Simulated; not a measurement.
# SiCl2: the cost of one run

Program: an electronic-structure code. Level of theory: DFT PBE, scalar-relativistic, plane waves, PAW. These are calculated values, not measurements.

## 1. The system as given

Symmetry: Pn-3m, No. 224, cubic system. Conventional cell: a = 5.454 Å, b = 5.454 Å, c = 5.454 Å, α = 90.00°, β = 90.00°, γ = 90.00°. Around Si (site symmetry -43m) lie 4 Cl at 2.36 Å. Around Cl (site symmetry -3m) lie 2 Si at 2.36 Å.

As a file:

```cif
data_structure
_symmetry_space_group_name_H-M 'P 1'
_symmetry_Int_Tables_number 1
_cell_length_a 5.4544
_cell_length_b 5.4544
_cell_length_c 5.4544
_cell_angle_alpha 90.000
_cell_angle_beta 90.000
_cell_angle_gamma 90.000
_cell_volume 162.27
loop_
_atom_site_label
_atom_site_type_symbol
_atom_site_fract_x
_atom_site_fract_y
_atom_site_fract_z
_atom_site_occupancy
Si1 Si 0.00000 0.00000 0.00000 1
Si2 Si 0.50000 0.50000 0.50000 1
Cl1 Cl 0.25000 0.25000 0.25000 1
Cl2 Cl 0.25000 0.75000 0.75000 1
Cl3 Cl 0.75000 0.75000 0.25000 1
Cl4 Cl 0.75000 0.25000 0.75000 1
```

Recipe of the guess: species swapped into a database cell of Cu2O (Pn-3m, No. 224), with Cl on the Cu sites and Si on the O sites. Its size is a rough estimate.

## 2. The guess as it stands, on a coarse mesh

input.yaml reads:

```yaml
crystal:
  lattice:
    - [5.45436097, 0.0, 0.0]
    - [0.0, 5.45436097, 0.0]
    - [0.0, 0.0, 5.45436097]
  atoms:
    - { symbol: Si, position: [0.0, 0.0, 0.0] }
    - { symbol: Si, position: [0.5, 0.5, 0.5] }
    - { symbol: Cl, position: [0.25, 0.25, 0.25] }
    - { symbol: Cl, position: [0.25, 0.75, 0.75] }
    - { symbol: Cl, position: [0.75, 0.75, 0.25] }
    - { symbol: Cl, position: [0.75, 0.25, 0.75] }
basis:
  ecutwfc: 420
kpoints:
  mp_grid: { grid: [4, 4, 4] }
hamiltonian:
  xc: pbe
scf:
  occupations: { method: gaussian, width: 0.1 }
  lower_state_search: "off"
output:
  forces: true
  stress: true
  eigenvalues: true
```

On the command line:

```
$ dft run input.yaml --threads 1 --pin off --max-ram 2560MiB --backend cpu --events-out ev --progress --plain --runs-dir out
```

**Question.** How long does this run take on 1 thread of Intel Xeon at 2.50GHz (Skylake/Cascade Lake), shared host, and how much memory does it need?

About 5.7 s, with a peak of 0.39 GiB.
